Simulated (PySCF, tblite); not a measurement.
# C₇H₁₀O₃S, a complex of two parts: infrared bands, NMR shifts, interaction energy, core binding energies and electronic excitations, part 4 of 4

tblite 0.8.0 and PySCF 2.14.0. Atoms count from 0, parts from 1.

## Step 8: Counterpoise and decomposition: PBE0-D4/def2-SVP

Job settings and geometry (Å):

```
{"job": {"kind": "inter", "xc": "PBE0", "basis": "def2-SVP", "disp": "d4"}, "charge": 0, "multiplicity": 1, "parts": [{"atoms": "0-8", "charge": 0, "multiplicity": 1}, {"atoms": "9-20", "charge": 0, "multiplicity": 1}]}
C     -1.051369     0.310716     0.080970
S      0.716155     0.429933     0.335619
O      1.005915     0.478728     1.728577
O      1.287452     1.417754    -0.529394
O      1.180982    -1.004238    -0.244148
H     -1.497507     1.239524     0.411575
H     -1.219586     0.150226    -0.973988
H     -1.401219    -0.522922     0.672002
H      1.771692    -0.858884    -0.984001
C     -1.775688     3.676418     3.224993
C     -2.614399     4.700251     2.816066
C     -2.487949     5.230991     1.543666
C     -1.520041     4.741607     0.682058
C     -0.678825     3.719463     1.090772
C     -0.808436     3.184689     2.363917
H     -1.874397     3.264251     4.218842
H     -3.366094     5.085922     3.489765
H     -3.142017     6.029117     1.223677
H     -1.419055     5.160939    -0.308442
H      0.083157     3.338314     0.426185
H     -0.151950     2.386508     2.676996
```

With the program's defaults for keys left out, this is: PBE0-D4/def2-SVP interaction energy, counterpoise and uncorrected, gas phase.

The program printed:

```text
part 1, own basis, geometry of the cluster
coarse grid: 8448 points
cycle   1  E = -663.1991875702  dE =  1.464e+00  |g| = 1.199e+00  |ddm| = 3.395e+00
cycle   2  E = -662.6972910032  dE =  5.019e-01  |g| = 2.034e+00  |ddm| = 2.770e+00
cycle   3  E = -663.4588660418  dE = -7.616e-01  |g| = 2.262e-01  |ddm| = 1.907e+00
cycle   4  E = -663.4681820836  dE = -9.316e-03  |g| = 8.229e-02  |ddm| = 2.460e-01
cycle   5  E = -663.4693215859  dE = -1.140e-03  |g| = 2.388e-02  |ddm| = 7.279e-02
cycle   6  E = -663.4694458486  dE = -1.243e-04  |g| = 5.122e-03  |ddm| = 2.429e-02
cycle   7  E = -663.4694503693  dE = -4.521e-06  |g| = 2.236e-03  |ddm| = 5.935e-03
final grid: 78072 points
cycle   8  E = -663.5572707925  dE = -1.580e-05  |g| = 9.424e-03  |ddm| = 2.457e-02
cycle   9  E = -663.5572491129  dE =  2.168e-05  |g| = 1.399e-02  |ddm| = 2.031e-02
cycle  10  E = -663.5572888995  dE = -3.979e-05  |g| = 2.016e-03  |ddm| = 1.277e-02
cycle  11  E = -663.5572896964  dE = -7.969e-07  |g| = 2.865e-04  |ddm| = 1.914e-03
cycle  12  E = -663.5572897113  dE = -1.487e-08  |g| = 1.242e-04  |ddm| = 3.456e-04
cycle  13  E = -663.5572897141  dE = -2.813e-09  |g| = 3.679e-05  |ddm| = 1.243e-04
cycle  14  E = -663.5572897143  dE = -2.412e-10  |g| = 1.172e-05  |ddm| = 3.848e-05
converged SCF energy = -663.5572897143

part 2, own basis, geometry of the cluster
coarse grid: 10240 points
cycle   1  E = -231.7377195037  dE =  9.449e-01  |g| = 3.040e-01  |ddm| = 4.357e+00
cycle   2  E = -231.7405034929  dE = -2.784e-03  |g| = 3.051e-01  |ddm| = 8.724e-01
cycle   3  E = -231.7659178170  dE = -2.541e-02  |g| = 1.537e-02  |ddm| = 3.676e-01
cycle   4  E = -231.7659658270  dE = -4.801e-05  |g| = 4.220e-03  |ddm| = 3.358e-02
cycle   5  E = -231.7659697314  dE = -3.904e-06  |g| = 1.472e-03  |ddm| = 6.495e-03
final grid: 99480 points
cycle   6  E = -231.8009511980  dE = -1.810e-05  |g| = 6.763e-03  |ddm| = 3.534e-02
cycle   7  E = -231.8009465636  dE =  4.634e-06  |g| = 7.968e-03  |ddm| = 1.727e-02
cycle   8  E = -231.8009638359  dE = -1.727e-05  |g| = 1.416e-03  |ddm| = 9.730e-03
cycle   9  E = -231.8009644261  dE = -5.902e-07  |g| = 1.705e-04  |ddm| = 1.741e-03
cycle  10  E = -231.8009644337  dE = -7.671e-09  |g| = 1.116e-05  |ddm| = 2.444e-04
cycle  11  E = -231.8009644338  dE = -2.785e-11  |g| = 3.776e-06  |ddm| = 2.376e-05
converged SCF energy = -231.8009644338

part 1, own basis, relaxed alone
coarse grid: 8448 points
cycle   1  E = -663.1996383269  dE =  1.462e+00  |g| = 1.197e+00  |ddm| = 3.395e+00
cycle   2  E = -662.7034745047  dE =  4.962e-01  |g| = 2.026e+00  |ddm| = 2.753e+00
cycle   3  E = -663.4584807624  dE = -7.550e-01  |g| = 2.262e-01  |ddm| = 1.893e+00
cycle   4  E = -663.4677995683  dE = -9.319e-03  |g| = 8.180e-02  |ddm| = 2.449e-01
cycle   5  E = -663.4689261169  dE = -1.127e-03  |g| = 2.367e-02  |ddm| = 7.220e-02
cycle   6  E = -663.4690485292  dE = -1.224e-04  |g| = 5.020e-03  |ddm| = 2.406e-02
cycle   7  E = -663.4690528785  dE = -4.349e-06  |g| = 2.205e-03  |ddm| = 5.833e-03
final grid: 78072 points
cycle   8  E = -663.5572486659  dE = -1.624e-05  |g| = 9.705e-03  |ddm| = 2.514e-02
cycle   9  E = -663.5572260471  dE =  2.262e-05  |g| = 1.434e-02  |ddm| = 2.072e-02
cycle  10  E = -663.5572678281  dE = -4.178e-05  |g| = 2.048e-03  |ddm| = 1.305e-02
cycle  11  E = -663.5572686475  dE = -8.194e-07  |g| = 3.016e-04  |ddm| = 1.942e-03
cycle  12  E = -663.5572686642  dE = -1.671e-08  |g| = 1.214e-04  |ddm| = 3.531e-04
cycle  13  E = -663.5572686669  dE = -2.683e-09  |g| = 3.767e-05  |ddm| = 1.237e-04
cycle  14  E = -663.5572686672  dE = -2.522e-10  |g| = 1.242e-05  |ddm| = 3.958e-05
converged SCF energy = -663.5572686672

part 2, own basis, relaxed alone
coarse grid: 10240 points
cycle   1  E = -231.7375222920  dE =  9.521e-01  |g| = 3.052e-01  |ddm| = 4.365e+00
cycle   2  E = -231.7402612872  dE = -2.739e-03  |g| = 3.066e-01  |ddm| = 8.771e-01
cycle   3  E = -231.7659208800  dE = -2.566e-02  |g| = 1.537e-02  |ddm| = 3.698e-01
cycle   4  E = -231.7659691821  dE = -4.830e-05  |g| = 4.040e-03  |ddm| = 3.366e-02
cycle   5  E = -231.7659732637  dE = -4.082e-06  |g| = 2.630e-04  |ddm| = 5.822e-03
final grid: 99480 points
cycle   6  E = -231.8008625647  dE = -2.034e-05  |g| = 6.251e-03  |ddm| = 3.532e-02
cycle   7  E = -231.8008623109  dE =  2.538e-07  |g| = 6.494e-03  |ddm| = 1.522e-02
cycle   8  E = -231.8008737559  dE = -1.144e-05  |g| = 3.610e-04  |ddm| = 7.581e-03
cycle   9  E = -231.8008737759  dE = -2.009e-08  |g| = 2.306e-04  |ddm| = 6.503e-04
cycle  10  E = -231.8008737915  dE = -1.559e-08  |g| = 2.367e-05  |ddm| = 2.843e-04
cycle  11  E = -231.8008737916  dE = -1.144e-10  |g| = 1.280e-05  |ddm| = 3.904e-05
converged SCF energy = -231.8008737916

cluster
final grid: 177552 points
cycle   1  E = -895.3641859824  dE = -7.057e-03  |g| = 2.284e-02  |ddm| = 7.584e-01
cycle   2  E = -895.3642640912  dE = -7.811e-05  |g| = 1.983e-02  |ddm| = 7.589e-02
cycle   3  E = -895.3643479575  dE = -8.387e-05  |g| = 6.107e-03  |ddm| = 2.967e-02
cycle   4  E = -895.3643557536  dE = -7.796e-06  |g| = 1.901e-03  |ddm| = 7.918e-03
cycle   5  E = -895.3643565535  dE = -8.000e-07  |g| = 7.565e-04  |ddm| = 2.997e-03
cycle   6  E = -895.3643566758  dE = -1.223e-07  |g| = 1.728e-04  |ddm| = 8.694e-04
cycle   7  E = -895.3643566814  dE = -5.541e-09  |g| = 5.766e-05  |ddm| = 2.119e-04
cycle   8  E = -895.3643566820  dE = -6.326e-10  |g| = 2.057e-05  |ddm| = 6.996e-05
converged SCF energy = -895.3643566820

part 1 in the basis of the cluster
final grid: 177552 points
cycle   1  E = -663.5613515707  dE = -4.060e-03  |g| = 1.254e-02  |ddm| = 5.642e-01
cycle   2  E = -663.5613760497  dE = -2.448e-05  |g| = 1.339e-02  |ddm| = 4.107e-02
cycle   3  E = -663.5614071818  dE = -3.113e-05  |g| = 4.067e-03  |ddm| = 1.476e-02
cycle   4  E = -663.5614101056  dE = -2.924e-06  |g| = 1.369e-03  |ddm| = 4.709e-03
cycle   5  E = -663.5614104673  dE = -3.617e-07  |g| = 3.499e-04  |ddm| = 1.490e-03
cycle   6  E = -663.5614104905  dE = -2.324e-08  |g| = 5.344e-05  |ddm| = 3.109e-04
cycle   7  E = -663.5614104911  dE = -5.680e-10  |g| = 1.547e-05  |ddm| = 5.980e-05
converged SCF energy = -663.5614104911

part 2 in the basis of the cluster
final grid: 177552 points
cycle   1  E = -231.8014123804  dE = -4.487e-04  |g| = 2.074e-03  |ddm| = 9.150e-02
cycle   2  E = -231.8014153973  dE = -3.017e-06  |g| = 1.208e-03  |ddm| = 6.898e-03
cycle   3  E = -231.8014156791  dE = -2.818e-07  |g| = 7.295e-04  |ddm| = 2.148e-03
cycle   4  E = -231.8014158123  dE = -1.332e-07  |g| = 2.929e-04  |ddm| = 1.087e-03
cycle   5  E = -231.8014158377  dE = -2.539e-08  |g| = 2.923e-05  |ddm| = 3.770e-04
cycle   6  E = -231.8014158379  dE = -2.117e-10  |g| = 7.301e-06  |ddm| = 5.024e-05
converged SCF energy = -231.8014158379

Interaction energy (kcal/mol)
  counterpoise       -3.550
  uncorrected        -6.418
  dispersion part    -2.590
  deformation        -0.069
  binding            -3.620

Decomposition of the uncorrected value (kcal/mol)
  electrostatic      -3.949
  Pauli               4.656
  orbital            -4.535
  dispersion         -2.590

Charge of each part in the cluster: 0.004 -0.004
```

It took 56 s on 1 thread of AMD EPYC 7R43, shared host; peak memory 0.69 GiB.

Counterpoise interaction energy: -3.55 kcal/mol.

## Step 9: NMR shieldings: B97-2/pcSseg-1

Same as in step 8 but for these lines:

```diff
@@ -1,2 +1,2 @@
-{"job": {"kind": "inter", "xc": "PBE0", "basis": "def2-SVP", "disp": "d4"}, "charge": 0, "multiplicity": 1, "parts": [{"atoms": "0-8", "charge": 0, "multiplicity": 1}, {"atoms": "9-20", "charge": 0, "multiplicity": 1}]}
+{"job": {"kind": "nmr", "xc": "B97-2", "basis": "pcSseg-1", "pop": false, "scf": {"conv": 1e-06}, "grid": 3}, "charge": 0, "multiplicity": 1, "parts": [{"atoms": "0-8", "charge": 0, "multiplicity": 1}, {"atoms": "9-20", "charge": 0, "multiplicity": 1}]}
 C     -1.051369     0.310716     0.080970
```

Level: GIAO B97-2/pcSseg-1 NMR shielding, non-relativistic, gas phase.

The program printed:

```text
final grid: 258032 points
cycle   1  E = -896.0430324041  dE =  2.450e+00  |g| = 1.273e+00  |ddm| = 4.508e+00
cycle   2  E = -895.5108445768  dE =  5.322e-01  |g| = 2.142e+00  |ddm| = 2.548e+00
cycle   3  E = -896.3260773087  dE = -8.152e-01  |g| = 2.691e-01  |ddm| = 1.765e+00
cycle   4  E = -896.3395831292  dE = -1.351e-02  |g| = 9.280e-02  |ddm| = 2.514e-01
cycle   5  E = -896.3408674033  dE = -1.284e-03  |g| = 3.287e-02  |ddm| = 7.259e-02
cycle   6  E = -896.3410906351  dE = -2.232e-04  |g| = 6.901e-03  |ddm| = 2.894e-02
cycle   7  E = -896.3410979990  dE = -7.364e-06  |g| = 3.456e-03  |ddm| = 7.236e-03
cycle   8  E = -896.3411001609  dE = -2.162e-06  |g| = 7.621e-04  |ddm| = 2.843e-03
cycle   9  E = -896.3411002704  dE = -1.095e-07  |g| = 1.897e-04  |ddm| = 7.799e-04
converged SCF energy = -896.3411002704

GIAO shielding tensors (ppm)
atom      isotropic    diamagn.    paramagn.     s11        s22        s33       span
  0 C      140.772     260.490    -119.719    115.937    122.673    183.704     67.767
  1 S      191.309    1055.631    -864.322     48.675    161.290    363.960    315.285
  2 O       91.693     401.597    -309.904     49.684     89.682    135.714     86.030
  3 O      101.338     402.824    -301.485     57.837     99.302    146.877     89.039
  4 O      126.919     397.441    -270.522     41.547     53.371    285.840    244.293
  5 H       28.704      36.064      -7.360     23.914     26.994     35.203     11.290
  6 H       29.354      34.661      -5.307     26.213     27.474     34.374      8.161
  7 H       29.124      34.299      -5.175     26.358     27.233     33.780      7.421
  8 H       27.038      33.666      -6.628     22.144     22.680     36.291     14.146
  9 C       54.934     252.116    -197.182    -55.358     42.522    177.637    232.994
 10 C       55.217     251.961    -196.744    -54.111     42.429    177.333    231.444
 11 C       55.572     251.897    -196.325    -53.636     43.004    177.348    230.983
 12 C       55.308     252.407    -197.099    -54.861     42.977    177.809    232.670
 13 C       53.922     255.936    -202.014    -54.710     35.645    180.830    235.539
 14 C       53.021     254.569    -201.548    -55.899     34.334    180.628    236.527
 15 H       24.200      30.297      -6.097     20.701     24.262     27.636      6.936
 16 H       24.245      25.060      -0.815     20.910     24.785     27.039      6.130
 17 H       24.257      25.549      -1.291     20.899     24.786     27.088      6.189
 18 H       24.217      31.404      -7.187     20.693     24.158     27.800      7.107
 19 H       23.586      35.950     -12.364     19.052     23.131     28.577      9.525
 20 H       23.515      35.143     -11.628     18.841     22.865     28.839      9.998

== part 1 alone, relaxed ==
final grid: 114480 points
cycle   1  E = -663.9329152121  dE =  1.466e+00  |g| = 1.238e+00  |ddm| = 2.955e+00
cycle   2  E = -663.3874684894  dE =  5.454e-01  |g| = 2.135e+00  |ddm| = 2.356e+00
cycle   3  E = -664.1910053628  dE = -8.035e-01  |g| = 2.510e-01  |ddm| = 1.669e+00
cycle   4  E = -664.2021211183  dE = -1.112e-02  |g| = 9.256e-02  |ddm| = 2.213e-01
cycle   5  E = -664.2034349195  dE = -1.314e-03  |g| = 2.829e-02  |ddm| = 6.689e-02
cycle   6  E = -664.2036035086  dE = -1.686e-04  |g| = 6.034e-03  |ddm| = 2.328e-02
cycle   7  E = -664.2036091080  dE = -5.599e-06  |g| = 3.015e-03  |ddm| = 5.823e-03
cycle   8  E = -664.2036106685  dE = -1.561e-06  |g| = 7.323e-04  |ddm| = 2.322e-03
cycle   9  E = -664.2036107740  dE = -1.055e-07  |g| = 1.414e-04  |ddm| = 6.774e-04
converged SCF energy = -664.2036107740

GIAO shielding tensors (ppm)
atom      isotropic    diamagn.    paramagn.     s11        s22        s33       span
  0 C      141.338     255.515    -114.177    114.523    122.849    186.643     72.119
  1 S      195.917    1051.690    -855.773     47.609    159.588    380.553    332.944
  2 O       89.821     398.490    -308.669     47.880     94.620    126.965     79.084
  3 O       98.629     400.200    -301.571     60.890     94.808    140.190     79.300
  4 O      127.892     395.456    -267.563     44.190     53.127    286.361    242.171
  5 H       29.021      29.725      -0.704     26.181     27.091     33.792      7.611
  6 H       29.167      30.825      -1.658     26.015     27.396     34.089      8.074
  7 H       28.887      30.371      -1.484     25.994     27.158     33.509      7.516
  8 H       27.181      31.760      -4.580     22.505     22.972     36.065     13.560

== part 2 alone, relaxed ==
final grid: 143560 points
cycle   1  E = -232.1027585896  dE =  9.658e-01  |g| = 3.350e-01  |ddm| = 3.349e+00
cycle   2  E = -232.1012412074  dE =  1.517e-03  |g| = 3.621e-01  |ddm| = 8.348e-01
cycle   3  E = -232.1360419153  dE = -3.480e-02  |g| = 1.751e-02  |ddm| = 3.659e-01
cycle   4  E = -232.1360993611  dE = -5.745e-05  |g| = 4.267e-03  |ddm| = 2.262e-02
cycle   5  E = -232.1361034809  dE = -4.120e-06  |g| = 2.862e-04  |ddm| = 4.633e-03
cycle   6  E = -232.1361034596  dE =  2.129e-08  |g| = 3.957e-04  |ddm| = 6.498e-04
converged SCF energy = -232.1361034596

GIAO shielding tensors (ppm)
atom      isotropic    diamagn.    paramagn.     s11        s22        s33       span
  0 C       55.328     252.962    -197.634    -54.234     42.586    177.632    231.866
  1 C       55.335     252.969    -197.634    -54.265     42.612    177.657    231.922
  2 C       55.373     252.967    -197.595    -54.253     42.638    177.733    231.986
  3 C       55.383     252.965    -197.582    -54.266     42.652    177.763    232.030
  4 C       55.371     252.970    -197.599    -54.272     42.660    177.726    231.998
  5 C       55.353     252.964    -197.611    -54.222     42.598    177.683    231.905
  6 H       24.239      30.754      -6.514     21.036     24.508     27.175      6.139
  7 H       24.240      30.755      -6.516     21.038     24.509     27.172      6.134
  8 H       24.244      30.762      -6.517     21.043     24.517     27.173      6.130
  9 H       24.245      30.762      -6.517     21.045     24.520     27.171      6.126
 10 H       24.242      30.759      -6.516     21.042     24.516     27.169      6.126
 11 H       24.242      30.758      -6.515     21.039     24.513     27.175      6.137
```

It took 70 s on 1 thread of AMD EPYC 7R43, shared host; peak memory 1.1 GiB.

In short: δ C14 133.2, C13 132.3, C9 131.3, C10 131.0, H20 8.31, H19 8.24 ppm.

## Step 10: Excited states and response: OPBE/STO-3G

Same as in step 9 but for these lines:

```diff
@@ -1,2 +1,2 @@
-{"job": {"kind": "nmr", "xc": "B97-2", "basis": "pcSseg-1", "pop": false, "scf": {"conv": 1e-06}, "grid": 3}, "charge": 0, "multiplicity": 1, "parts": [{"atoms": "0-8", "charge": 0, "multiplicity": 1}, {"atoms": "9-20", "charge": 0, "multiplicity": 1}]}
+{"job": {"kind": "uv", "xc": "OPBE", "basis": "STO-3G", "nstates": 1, "ntriplets": 0, "tda": false, "scf": {"max_cycle": 1}}, "charge": 0, "multiplicity": 1, "parts": [{"atoms": "0-8", "charge": 0, "multiplicity": 1}, {"atoms": "9-20", "charge": 0, "multiplicity": 1}]}
 C     -1.051369     0.310716     0.080970
```

Level: TDDFT OPBE/STO-3G, vertical, gas phase, core orbitals frozen in the response.

The program printed:

```text
final grid: 177552 points
cycle   1  E = -884.9602480957  dE =  2.814e+00  |g| = 1.104e+00  |ddm| = 6.409e+00
SCF not converged, last energy = -884.9602480957
```

It took 3.2 s on 1 thread of AMD EPYC 7R43, shared host; peak memory 0.66 GiB.

**What went wrong.** The cap of 1 cycle ended the SCF at a gradient of 1.1e+00. Cure: raise the cap. Numbers printed on the way are no properties of the molecule.

## Step 11: Run by run: NMR shifts

Shifts (ppm) of some atoms, chosen among heavy atoms and hydrogens apart, with basis size and wall time:

```
           run    C14     C9   H15   H18     O2     O3     O4  functions  time
 PBE0/pcSseg-1  136.4  134.4  7.70  7.69  247.7  237.8  211.0        244  63 s
B97-2/pcSseg-1  133.2  131.3  7.62  7.60  241.5  231.8  206.3        244  70 s
```

## Step 12: Comparing the runs

Energies in kcal/mol, with wall time:

| run | counterpoise | BSSE | electrostatic | Pauli | orbital | dispersion | time |
| --- | --- | --- | --- | --- | --- | --- | --- |
| PBE0-D3(BJ)/def2-SVP | -3.67 | 2.87 | -3.95 | 4.66 | -4.54 | -2.71 | 64 s |
| PBE0-D4/def2-SVP | -3.55 | 2.87 | -3.95 | 4.66 | -4.54 | -2.59 | 56 s |

## Step 13: Results

This closing draws on all 4 parts.

| quantity | value |
| --- | --- |
| binding energy (GFN2-xTB) | -4.52 kcal/mol |
| strongest single infrared mode (GFN2-xTB) | 1295 cm⁻¹ |
| ¹³C shifts against TMS (PBE0/pcSseg-1) | 136.4, 135.4, 134.4, 134.1, 134.0, 133.7, 46.0 ppm |
| ¹H shifts against TMS (PBE0/pcSseg-1) | 8.38, 8.31, 7.70, 7.69, 7.66, 7.65, 4.79, 3.11, 2.70, 2.46 ppm |
| ³³S shifts against CS2 (PBE0/pcSseg-1) | 317 ppm |
| ¹⁷O shifts against H2O (PBE0/pcSseg-1) | 247.7, 237.8, 211.0 ppm |
| largest proton shift on binding | H20, +0.72 ppm |
| interaction energy, counterpoise (PBE0-D3(BJ)/def2-SVP) | -3.67 kcal/mol |
| superposition error | 2.87 kcal/mol |
| binding energy (with deformation) | -3.74 kcal/mol |
| ΔG of binding, 298 K, 1 atm (xTB thermal terms) | +6.3 kcal/mol |
| O1s binding energies, SCAN/pcX-2 (standing for 1 of 3 atoms) | O2 538.24 eV |
| C1s binding energies, SCAN/pcX-2 (standing for 1 of 7 atoms) | C14 289.96 eV |
| lowest singlet (CAM-B3LYP/def2-SVP) | 5.66 eV (219 nm), f = 0.000 |
| brightest single state of those computed | state 3, 7.43 eV, f = 0.752 |
| lowest triplet | 4.23 eV |
| range of the shift of O2 | 241.5 to 247.7 ppm |
| range of the interaction energy over the runs of this table | -3.67 to -3.55 kcal/mol |
| runs | 9, of which 1 failed and 0 ended on unsound input |

At its xTB geometry the search ends with the contact H20···O2 (weak hydrogen bond, 2.42 Å); 4 starts can't prove it the lowest minimum. Further contacts there: H19···O3 (weak hydrogen bond, 2.46 Å). No mode is imaginary at GFN2-xTB; the softest lies at 15 cm⁻¹. At PBE0/pcSseg-1: The largest span, 316 ppm, is at S1, where the paramagnetic term is -868 ppm. NICS(1)zz of -30 ppm above the planar ring from C9 marks a diatropic (aromatic) ring current. On binding (GIAO PBE0/pcSseg-1 NMR shielding, non-relativistic, gas phase), H20 moves most among the protons, 0.72 ppm downfield. With harmonic xTB thermal terms the free energy of binding in the gas phase is about +6.3 kcal/mol; soft modes make that rough. The geometry is that of tight binding, not a minimum at this level, so the binding values are rough. A part with a negative deformation was relaxed at another level. The basis of CAM-B3LYP/def2-SVP has no diffuse functions, so Rydberg states are missing and the high states are unreliable. The interaction energy runs from -3.67 (PBE0-D3(BJ)/def2-SVP) to -3.55 kcal/mol (PBE0-D4/def2-SVP).
